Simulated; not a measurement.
# Hf on C(111), H-covered but for one site, underside capped with H: molecular dynamics, part 2 of 2

Purpose: to see how the atoms of the slab or sheet move when hot. The start is relaxed first. Runs: 40 steps of 0.5 fs under a Langevin thermostat at 500 K; 50 steps of 0.5 fs under a Langevin thermostat at 750 K. The slab cell is 2×2, and the adsorbate is set down on it by hand.

DFT PBE, plane waves, PAW, scalar-relativistic, collinear spin. Earlier steps stand in the parts before.

## Step 7: Frames and traces

One step in 3; energies are changes from step 0; msd is the mean square displacement from the start, of the atoms that may move:

```csv
time (fs),T (K),potential energy change (meV/atom),height over the top layer (Å),msd H (Å²),msd C (Å²),msd Hf (Å²)
0.0,500,0.0,1.21,0.000,0.000,0.000
1.5,464,2.4,1.20,0.002,0.000,0.000
3.0,364,7.5,1.19,0.007,0.001,0.000
4.5,284,12.3,1.19,0.012,0.002,0.000
6.0,250,16.3,1.18,0.018,0.002,0.000
7.5,218,19.1,1.18,0.021,0.003,0.001
9.0,206,19.9,1.17,0.022,0.004,0.001
10.5,218,17.8,1.17,0.021,0.004,0.001
12.0,299,14.6,1.16,0.018,0.004,0.002
13.5,323,13.8,1.16,0.018,0.005,0.002
15.0,330,15.5,1.16,0.022,0.005,0.003
16.5,300,18.3,1.15,0.027,0.005,0.003
18.0,252,21.7,1.15,0.032,0.005,0.004
19.5,219,24.5,1.14,0.035,0.006,0.004
20.0,199,25.0,1.14,0.035,0.006,0.004
```

time (fs), T (K) and a bar:
```
      0.0        500 ##############################
      1.0        487 #############################
      1.5        464 ###########################
      2.5        398 ####################
      3.5        325 #############
      4.5        284 #########
      5.0        277 #########
      6.0        250 ######
      7.0        217 ###
      8.0        201 #
      8.5        186 
      9.5        191 
     10.5        218 ###
     11.5        274 ########
     12.0        299 ###########
     13.0        327 #############
     14.0        328 ##############
     15.0        330 ##############
     15.5        326 #############
     16.5        300 ###########
     17.5        266 ########
     18.5        248 ######
     19.0        220 ###
     20.0        199 #
```

## Step 8: Frames from the trajectory

Extended XYZ, with forces in eV/Å:

```xyz
24
Lattice="5.049 0.000 0.000 2.524 4.372 0.000 0.000 0.000 17.776" Properties=species:S:1:pos:R:3:forces:R:3 pbc="T T T" time_fs=5.0 T=277 dE=0.3297
H     1.262    0.729    1.000    0.023    0.006   -0.175
H     3.787    0.729    1.000    0.003   -0.008   -0.173
H     2.524    2.915    1.000   -0.024    0.016   -0.185
H     5.049    2.915    1.000   -0.007   -0.011   -0.235
C     1.262    0.729    2.100   -0.068   -0.051    1.265
C     3.787    0.729    2.100    0.061   -0.030    1.246
C     2.524    2.915    2.100    0.018    0.044    1.112
C     5.049    2.915    2.100   -0.010    0.001    1.050
C     0.000    1.457    2.615    0.139   -0.055   -0.910
C     2.524    1.457    2.615    0.099    0.228   -1.819
C     1.262    3.644    2.615   -0.218   -0.108   -0.871
C     3.787    3.644    2.615   -0.077   -0.057   -0.979
C     0.008    1.468    4.185   -0.052   -1.447   -0.914
C     2.542    1.485    4.130   -0.587    0.162    0.191
C     1.225    3.632    4.181    1.241    1.258    0.191
C     3.799    3.628    4.176   -0.783    1.920   -0.956
C    -0.018   -0.013    4.694    0.354   -0.065    0.301
C     2.517    0.084    4.620   -0.445   -3.043    0.657
C     1.262    2.178    4.637    0.130    0.168    0.914
C     3.808    2.193    4.611   -0.112   -0.011    1.024
H     2.396    0.038    5.742    0.629    0.352   -0.071
H     1.319    2.041    5.789   -0.126    0.623   -0.755
H     3.798    2.133    5.733   -0.117    0.157    0.106
Hf    2.618    4.207    6.963   -0.071   -0.051   -0.015
24
Lattice="5.049 0.000 0.000 2.524 4.372 0.000 0.000 0.000 17.776" Properties=species:S:1:pos:R:3:forces:R:3 pbc="T T T" time_fs=10.0 T=197 dE=0.4508
H     1.262    0.729    1.000    0.039    0.009   -0.172
H     3.787    0.729    1.000    0.000    0.007   -0.165
H     2.524    2.915    1.000   -0.029    0.052   -0.187
H     5.049    2.915    1.000   -0.014   -0.012   -0.230
C     1.262    0.729    2.100   -0.086   -0.040    1.150
C     3.787    0.729    2.100    0.074   -0.046    1.277
C     2.524    2.915    2.100   -0.002    0.062    0.975
C     5.049    2.915    2.100    0.025    0.005    1.053
C     0.000    1.457    2.615    0.265   -0.122   -0.955
C     2.524    1.457    2.615    0.092    0.541   -2.246
C     1.262    3.644    2.615   -0.312    0.023   -0.764
C     3.787    3.644    2.615   -0.110    0.047   -1.166
C     0.025    1.469    4.180   -0.911   -1.415   -1.032
C     2.536    1.527    4.108   -0.042   -0.950    0.696
C     1.212    3.648    4.191    1.132    1.092   -0.162
C     3.799    3.642    4.163   -0.880    1.724   -0.333
C    -0.035   -0.018    4.698    0.869    0.339    0.081
C     2.498    0.113    4.611    0.000   -2.736    0.455
C     1.261    2.185    4.632    0.127    0.747   -0.932
C     3.824    2.208    4.603   -0.358   -0.186    1.243
H     2.400    0.120    5.725    0.468    0.129    0.133
H     1.339    2.032    5.694   -0.080    0.465    1.431
H     3.827    2.113    5.739   -0.233    0.350   -0.280
Hf    2.621    4.204    6.947   -0.035   -0.084    0.133
24
Lattice="5.049 0.000 0.000 2.524 4.372 0.000 0.000 0.000 17.776" Properties=species:S:1:pos:R:3:forces:R:3 pbc="T T T" time_fs=15.0 T=330 dE=0.3710
H     1.262    0.729    1.000    0.041    0.033   -0.178
H     3.787    0.729    1.000   -0.014    0.038   -0.180
H     2.524    2.915    1.000   -0.022    0.086   -0.190
H     5.049    2.915    1.000   -0.021   -0.018   -0.200
C     1.262    0.729    2.100   -0.068   -0.008    0.941
C     3.787    0.729    2.100    0.054   -0.058    1.129
C     2.524    2.915    2.100   -0.026    0.080    0.939
C     5.049    2.915    2.100    0.050    0.027    1.264
C     0.000    1.457    2.615    0.185   -0.332   -1.099
C     2.524    1.457    2.615    0.079    0.772   -2.279
C     1.262    3.644    2.615   -0.274    0.418   -0.758
C     3.787    3.644    2.615   -0.135    0.395   -1.412
C     0.023    1.444    4.167   -0.792    0.374    0.044
C     2.529    1.557    4.100    0.145   -1.828    1.454
C     1.212    3.691    4.195    0.741   -0.598   -0.712
C     3.787    3.688    4.146   -0.366   -0.642    0.797
C    -0.027   -0.014    4.709    0.478    0.687   -0.386
C     2.479    0.091    4.613    1.007    0.250    0.738
C     1.249    2.208    4.619    0.503    0.714    1.007
C     3.837    2.219    4.621   -1.099    0.227   -0.723
H     2.514    0.260    5.744   -0.238   -0.667   -0.436
H     1.319    2.160    5.777   -0.180    0.040   -0.792
H     3.815    2.180    5.717   -0.090    0.037    0.660
Hf    2.626    4.201    6.933    0.040   -0.027    0.373
24
Lattice="5.049 0.000 0.000 2.524 4.372 0.000 0.000 0.000 17.776" Properties=species:S:1:pos:R:3:forces:R:3 pbc="T T T" time_fs=20.0 T=199 dE=0.6005
H     1.262    0.729    1.000    0.034    0.051   -0.183
H     3.787    0.729    1.000   -0.026    0.066   -0.205
H     2.524    2.915    1.000   -0.018    0.087   -0.201
H     5.049    2.915    1.000   -0.016   -0.009   -0.171
C     1.262    0.729    2.100   -0.021    0.003    0.892
C     3.787    0.729    2.100    0.017   -0.076    0.942
C     2.524    2.915    2.100   -0.052    0.076    0.964
C     5.049    2.915    2.100    0.063    0.062    1.534
C     0.000    1.457    2.615   -0.001   -0.431   -1.263
C     2.524    1.457    2.615    0.056    0.824   -1.850
C     1.262    3.644    2.615   -0.069    0.813   -0.660
C     3.787    3.644    2.615   -0.257    0.588   -1.442
C     0.006    1.430    4.150   -0.245    1.972    1.286
C     2.525    1.562    4.113   -0.175   -1.638    1.593
C     1.237    3.734    4.201   -0.400   -2.333   -1.219
C     3.764    3.716    4.143    0.911   -1.738    1.075
C    -0.010   -0.004    4.721   -0.163    1.037   -0.832
C     2.481    0.068    4.632    1.127    1.801   -0.483
C     1.227    2.228    4.629    1.018    0.789   -0.646
C     3.830    2.243    4.635   -1.508   -0.393    0.156
H     2.554    0.296    5.713   -0.436   -0.799    0.537
H     1.264    2.311    5.732   -0.079   -0.677    0.454
H     3.791    2.233    5.803    0.117   -0.093   -1.027
Hf    2.631    4.198    6.919    0.122    0.021    0.747
```

Reading of run 1. Against a set 500 K the second half averages 276 K with a spread of 45 K (in equilibrium 12 atoms would scatter by about 118 K, over a far longer run); 18 meV/atom has gone into potential energy, and a thermostat that acts over some 100 fs has not made it up in 20 fs. No atom gets farther than 0.29 Å from its start, with the drift of the whole removed, against a typical distance of 1.5 Å between sites at the start.

## Step 9: Run 2

50 steps of 0.5 fs under a Langevin thermostat at 750 K, starting from the last frame of an earlier run, with new velocities.

input.yaml reads:

```yaml
crystal:
  lattice:
    - [5.048742, 0.0, 0.0]
    - [2.524371, 4.372339, 0.0]
    - [0.0, 0.0, 17.776426]
  atoms:
    - { symbol: H, position: [0.1666667, 0.1666667, 0.0562543] }
    - { symbol: H, position: [0.6666667, 0.1666667, 0.0562543] }
    - { symbol: H, position: [0.1666667, 0.6666667, 0.0562543] }
    - { symbol: H, position: [0.6666667, 0.6666667, 0.0562543] }
    - { symbol: C, position: [0.1666667, 0.1666667, 0.118134] }
    - { symbol: C, position: [0.6666667, 0.1666667, 0.118134] }
    - { symbol: C, position: [0.1666667, 0.6666667, 0.118134] }
    - { symbol: C, position: [0.6666667, 0.6666667, 0.118134] }
    - { symbol: C, position: [-0.1666667, 0.3333333, 0.147121] }
    - { symbol: C, position: [0.3333333, 0.3333333, 0.147121] }
    - { symbol: C, position: [-0.1666667, 0.8333333, 0.147121] }
    - { symbol: C, position: [0.3333333, 0.8333333, 0.147121] }
    - { symbol: C, position: [-0.16239476, 0.32706798, 0.2334579] }
    - { symbol: C, position: [0.32157929, 0.35718937, 0.23139487] }
    - { symbol: C, position: [-0.18194383, 0.85397129, 0.23630726] }
    - { symbol: C, position: [0.32064583, 0.8498561, 0.23308401] }
    - { symbol: C, position: [-0.00150574, -0.00083181, 0.26559848] }
    - { symbol: C, position: [0.48365656, 0.0156406, 0.26055224] }
    - { symbol: C, position: [-0.01161661, 0.50945475, 0.26041587] }
    - { symbol: C, position: [0.50216375, 0.51287291, 0.26071861] }
    - { symbol: H, position: [0.47195119, 0.06771283, 0.32136179] }
    - { symbol: H, position: [-0.01391878, 0.52844381, 0.32244197] }
    - { symbol: H, position: [0.495472, 0.51066278, 0.3264463] }
    - { symbol: Hf, position: [0.04103117, 0.96013694, 0.38923908], spin: 1.0 }
magnetization:
  spin_polarized: true
basis:
  ecutwfc: 420.0
kpoints:
  mp_grid: { grid: [2, 2, 1] }
hamiltonian:
  xc: pbe
  pseudopotentials: { kind: paw, paw: { folder: soft_1 } }
scf:
  occupations: { method: fermi_dirac, width: 0.02 }
  lower_state_search: "off"
md:
  timestep: 0.5
  n_steps: 50
  ensemble: nvt_langevin
  temperature: 750.0
  initial_velocities: maxwell_boltzmann
  seed: 188657
  friction: 0.05
  constraints: [{ sites: [0, 1, 2, 3, 4, 5, 6, 7, 8, 9, 10, 11] }]
```

Run with:

```sh
dft run input.yaml --threads 1 --pin off --max-ram 3072MiB --backend cpu --events-out ev --progress --plain --runs-dir out
```

Log, cut to the lines that bear on the results:

```text
Warning: md: disabling space-group detection — thermal motion breaks the input geometry's symmetry, so no spatial operation reduces the k-mesh or symmetrises the density; time reversal is kept, so that k and −k are solved as one point where they differ and the mesh holds both, and exact [...]
Warning: RAYON_NUM_THREADS=1 ignored (pool sized by the plan → 1); use --threads N
[...]
Pseudopotentials: kind: paw
Pseudopotential: H, paw, valence charge 1, recommended cutoff 420 eV (normal), <dir>
Pseudopotential: C, paw, valence charge 4, recommended cutoff 420 eV (normal), <dir>
[...]
spin=Collinear: Resta preconditioning applied to the charge; magnetization (m = ρ↑ − ρ↓) channel mixes plain (no charge-response kernel on spin).
[...]
spin-set hold released at iteration 7 (site moments contracting): the magnetisation degrees of freedom join the quasi-Newton model from the next iteration; the mixer history was flushed
[...]
SCF iter  22: F=—  HF=-19841.557222 eV  |F-HF|=—  |Δ(HF+E_count)|=   1.38e-5  Δρ=2.16e-5 (↑2.16e-5 ↓1.17e-5)  dr2=2.88e-6  dr2_m=5.91e-7  M=1.000 μB ∫|m|=1.233 μB  β_m=0.98  ethr=4.70e-9  ⟨swp⟩=3.2  Hψ=874  notcnv=0  defer=135
```

## Step 10: The log goes on: dynamics from the last frame of the run before

The log, continued, cut to the lines that bear on the results:

```text
SCF iter  23: F=—  HF=-19841.557225 eV  |F-HF|=—  |Δ(HF+E_count)|=   3.32e-6  Δρ=1.48e-5 (↑1.48e-5 ↓1.06e-5)  dr2=1.13e-6  dr2_m=3.78e-7  M=1.000 μB ∫|m|=1.234 μB  β_m=0.99  ethr=2.97e-9  ⟨swp⟩=3.0  Hψ=866  notcnv=0  defer=135
[...]
md step     0: t =     0.00 fs  T =   750.0 K  F+E_penalty+E_count = -19841.55723137 eV  E_kin = 1.163340 eV  (31 SCF iters)
[...]
  atom   3  H      0.02564163     0.02855864    -0.18087977
  atom   4  H      0.04483177     0.01791150    -0.19260005
  atom   5  C      0.05517210    -0.02598740     1.11733590
  atom   6  C     -0.04332385     0.04590678     1.00277475
  atom   7  C      0.01906887    -0.06933934     0.95664516
  atom   8  C     -0.04179265    -0.02462992     0.95451526
[...]
--- MD trajectory: 50 steps, t = 0.0 → 25.0 fs ---
  final state: T = 791.0 K   F+E_penalty+E_count = -19841.21585915 eV   E_kin = 1.226943 eV
```

Wall time 20 min (1 thread of Arm Neoverse V2, shared host); peak memory 0.81 GiB.

## Step 11: Frames and traces

One step in 2; energies are changes from step 0; msd is the mean square displacement from the start, of the atoms that may move:

```csv
time (fs),T (K),potential energy change (meV/atom),height over the top layer (Å),msd H (Å²),msd C (Å²),msd Hf (Å²)
0.0,750,0.0,1.14,0.000,0.000,0.000
1.0,759,0.2,1.14,0.002,0.000,0.000
2.0,831,2.9,1.15,0.007,0.001,0.000
3.0,714,5.8,1.15,0.014,0.001,0.000
4.0,785,6.7,1.15,0.022,0.002,0.000
5.0,753,7.5,1.15,0.031,0.004,0.000
6.0,754,8.8,1.15,0.039,0.005,0.001
7.0,665,11.6,1.15,0.049,0.006,0.001
8.0,599,16.7,1.15,0.060,0.007,0.001
9.0,590,22.0,1.15,0.068,0.009,0.001
10.0,519,24.7,1.15,0.072,0.010,0.002
11.0,550,25.7,1.16,0.074,0.011,0.002
12.0,584,24.9,1.16,0.074,0.012,0.002
13.0,623,24.9,1.16,0.070,0.013,0.002
14.0,617,26.1,1.16,0.063,0.013,0.003
15.0,596,27.9,1.16,0.057,0.014,0.003
16.0,532,27.9,1.17,0.049,0.015,0.003
17.0,613,25.4,1.17,0.040,0.015,0.003
18.0,654,20.2,1.17,0.033,0.015,0.003
19.0,886,15.6,1.17,0.030,0.015,0.003
20.0,892,13.8,1.17,0.032,0.014,0.003
21.0,892,13.9,1.17,0.037,0.014,0.003
22.0,892,14.1,1.17,0.044,0.014,0.003
23.0,874,13.4,1.17,0.053,0.014,0.003
24.0,848,13.4,1.17,0.063,0.013,0.003
25.0,791,14.2,1.17,0.074,0.013,0.003
```

time (fs), T (K) and a bar:
```
      0.0        750 #################
      1.0        759 ##################
      2.0        831 ########################
      3.5        693 #############
      4.5        762 ##################
      5.5        776 ###################
      6.5        725 ################
      7.5        571 ####
      8.5        617 #######
     10.0        519 
     11.0        550 ##
     12.0        584 #####
     13.0        623 ########
     14.0        617 #######
     15.0        596 ######
     16.5        540 ##
     17.5        621 ########
     18.5        796 #####################
     19.5        918 ##############################
     20.5        883 ###########################
     21.5        889 ############################
     23.0        874 ###########################
     24.0        848 #########################
     25.0        791 ####################
```

## Step 12: Positions and forces

Positions (Å) and forces (eV/Å):

```xyz
24
Lattice="5.049 0.000 0.000 2.524 4.372 0.000 0.000 0.000 17.776" Properties=species:S:1:pos:R:3:forces:R:3 pbc="T T T" time_fs=6.0 T=754 dE=0.2116
H     1.262    0.729    1.000   -0.018    0.064   -0.206
H     3.787    0.729    1.000   -0.006    0.088   -0.217
H     2.524    2.915    1.000    0.027    0.058   -0.144
H     5.049    2.915    1.000    0.037   -0.029   -0.210
C     1.262    0.729    2.100   -0.084    0.012    0.923
C     3.787    0.729    2.100    0.083   -0.001    0.950
C     2.524    2.915    2.100   -0.003    0.055    1.409
C     5.049    2.915    2.100    0.005    0.020    1.264
C     0.000    1.457    2.615   -0.101   -0.227   -0.692
C     2.524    1.457    2.615   -0.078    0.058   -1.988
C     1.262    3.644    2.615   -0.061    1.052   -1.090
C     3.787    3.644    2.615    0.678    0.765   -1.420
C     0.003    1.467    4.227    0.256   -0.841   -1.392
C     2.502    1.522    4.121    0.950   -0.336    0.405
C     1.264    3.735    4.167    0.133   -2.224   -0.423
C     3.865    3.716    4.152   -2.592   -2.320   -0.484
C     0.063   -0.046    4.696   -1.400    2.038    0.194
C     2.494    0.097    4.667    2.527   -0.478   -0.218
C     1.242    2.213    4.565    1.010    2.243    2.771
C     3.814    2.221    4.590   -1.398    0.854    2.153
H     2.524    0.066    5.806   -0.165    0.245   -0.518
H     1.403    2.320    5.727   -0.556   -0.614   -0.730
H     3.623    2.299    5.750    0.710   -0.434   -0.805
Hf    2.606    4.197    6.924    0.045   -0.046    0.468
24
Lattice="5.049 0.000 0.000 2.524 4.372 0.000 0.000 0.000 17.776" Properties=species:S:1:pos:R:3:forces:R:3 pbc="T T T" time_fs=12.5 T=632 dE=0.5943
H     1.262    0.729    1.000   -0.015    0.005   -0.188
H     3.787    0.729    1.000    0.005    0.077   -0.204
H     2.524    2.915    1.000    0.024    0.027   -0.135
H     5.049    2.915    1.000    0.079   -0.039   -0.276
C     1.262    0.729    2.100   -0.150   -0.021    1.233
C     3.787    0.729    2.100    0.153   -0.037    1.203
C     2.524    2.915    2.100   -0.007    0.075    1.417
C     5.049    2.915    2.100    0.007   -0.056    0.844
C     0.000    1.457    2.615    0.044    0.118   -0.469
C     2.524    1.457    2.615   -0.048   -0.172   -2.146
C     1.262    3.644    2.615   -0.171    0.822   -1.199
C     3.787    3.644    2.615    1.129   -0.022   -1.352
C     0.043    1.495    4.267   -1.353   -2.513   -3.046
C     2.489    1.494    4.109    1.658    0.715    1.645
C     1.265    3.703    4.171    1.504    0.305   -1.241
C     3.908    3.603    4.150   -3.113    2.744   -0.816
C     0.093   -0.051    4.652   -0.914    1.317    1.579
C     2.550    0.103    4.686    0.318   -3.117   -1.133
C     1.253    2.259    4.556    1.043   -0.268    2.955
C     3.803    2.200    4.615    0.082    0.110    0.572
H     2.596   -0.089    5.798   -0.329    1.012   -0.121
H     1.343    2.257    5.689    0.018   -0.027    0.080
H     3.723    2.419    5.699   -0.034   -1.004    0.771
Hf    2.587    4.196    6.936    0.071   -0.049    0.025
24
Lattice="5.049 0.000 0.000 2.524 4.372 0.000 0.000 0.000 17.776" Properties=species:S:1:pos:R:3:forces:R:3 pbc="T T T" time_fs=19.0 T=886 dE=0.3739
H     1.262    0.729    1.000    0.032   -0.024   -0.170
H     3.787    0.729    1.000    0.028    0.055   -0.174
H     2.524    2.915    1.000    0.014    0.036   -0.151
H     5.049    2.915    1.000    0.070   -0.030   -0.262
C     1.262    0.729    2.100   -0.077   -0.009    1.300
C     3.787    0.729    2.100    0.074   -0.029    1.225
C     2.524    2.915    2.100   -0.021    0.009    1.150
C     5.049    2.915    2.100   -0.004   -0.064    0.617
C     0.000    1.457    2.615    0.431    0.290   -0.821
C     2.524    1.457    2.615    0.200    0.165   -1.466
C     1.262    3.644    2.615   -0.242    0.454   -1.782
C     3.787    3.644    2.615    1.020   -0.431   -1.476
C     0.076    1.471    4.203   -1.435   -0.499   -1.153
C     2.531    1.498    4.135    1.221   -0.062    1.786
C     1.278    3.669    4.136    1.943    2.204   -0.367
C     3.881    3.578    4.135   -1.218    3.501    1.004
C     0.077   -0.013    4.610    0.221   -0.317    2.078
C     2.636    0.053    4.688   -3.068   -0.486   -1.335
C     1.277    2.303    4.599    0.975   -3.289    1.582
C     3.841    2.190    4.651    0.027   -0.124    0.801
H     2.574    0.083    5.821    0.242   -0.150   -0.526
H     1.313    2.398    5.734   -0.017   -0.600   -0.156
H     3.906    2.312    5.844   -0.504   -0.607   -1.402
Hf    2.585    4.184    6.947    0.088    0.006   -0.300
24
Lattice="5.049 0.000 0.000 2.524 4.372 0.000 0.000 0.000 17.776" Properties=species:S:1:pos:R:3:forces:R:3 pbc="T T T" time_fs=25.0 T=791 dE=0.3414
H     1.262    0.729    1.000    0.072   -0.011   -0.177
H     3.787    0.729    1.000    0.042    0.054   -0.169
H     2.524    2.915    1.000    0.026    0.029   -0.181
H     5.049    2.915    1.000    0.045    0.018   -0.193
C     1.262    0.729    2.100    0.055   -0.026    1.117
C     3.787    0.729    2.100   -0.043    0.046    1.003
C     2.524    2.915    2.100    0.019   -0.069    0.957
C     5.049    2.915    2.100   -0.042   -0.025    0.955
C     0.000    1.457    2.615    0.676    0.248   -1.728
C     2.524    1.457    2.615    0.461    0.409   -0.775
C     1.262    3.644    2.615    0.266    0.378   -2.216
C     3.787    3.644    2.615    0.432   -0.144   -1.088
C     0.080    1.465    4.120   -1.356    1.316    1.502
C     2.577    1.505    4.174   -0.018   -0.456    0.527
C     1.325    3.697    4.096    0.044   -0.473    2.903
C     3.834    3.652    4.149    0.648    1.352    1.925
C     0.051    0.071    4.649    0.600   -1.996    0.451
C     2.656    0.051    4.671   -3.036   -0.108   -2.257
C     1.293    2.240    4.659    1.396   -0.075   -1.854
C     3.842    2.221    4.688    0.490   -0.677   -3.122
H     2.553    0.089    5.759    0.478   -0.297    0.682
H     1.389    2.313    5.761   -0.577   -0.355    0.338
H     4.083    1.977    5.707   -0.767    0.792    1.593
Hf    2.594    4.169    6.951    0.088    0.072   -0.190
```

Reading of run 2. Against a set 750 K the second half averages 741 K, going from 632 to 791 K over that half. The farthest move is 0.40 Å, against a mean nearest distance of 1.5 Å at the start: no atom has changed site so far.

## Step 13: Results

The summary covers parts 1 to 2.

| quantity | value |
| --- | --- |
| relaxation of the start | 11 moves, 2.108 eV lower |
| run 1: length | 40 steps of 0.5 fs |
| run 1: temperature, first and last step | 500 and 199 K |
| run 1: temperature, second half | mean 276 K, from 197 to 330 K |
| run 1: potential energy, second half | +18 meV/atom from this run's first step |
| run 1: mean square displacement, second half | H 0.025, C 0.005, Hf 0.003 Å² |
| run 2: length | 50 steps of 0.5 fs |
| run 2: temperature, first and last step | 750 and 791 K |
| run 2: temperature, second half | mean 741 K, from 532 to 918 K |
| run 2: potential energy, second half | +19 meV/atom from this run's first step |
| run 2: mean square displacement, second half | H 0.049, C 0.014, Hf 0.003 Å² |

In words: Mean temperatures of the second halves: 276 K, 741 K. In the last run: the farthest move is 0.40 Å, against a mean nearest distance of 1.5 Å at the start: no atom has changed site so far. A run of 25 fs with 24 atoms shows the motion but fixes no equilibrium value. The nuclei move classically, without zero-point motion, which matters most for hydrogen.
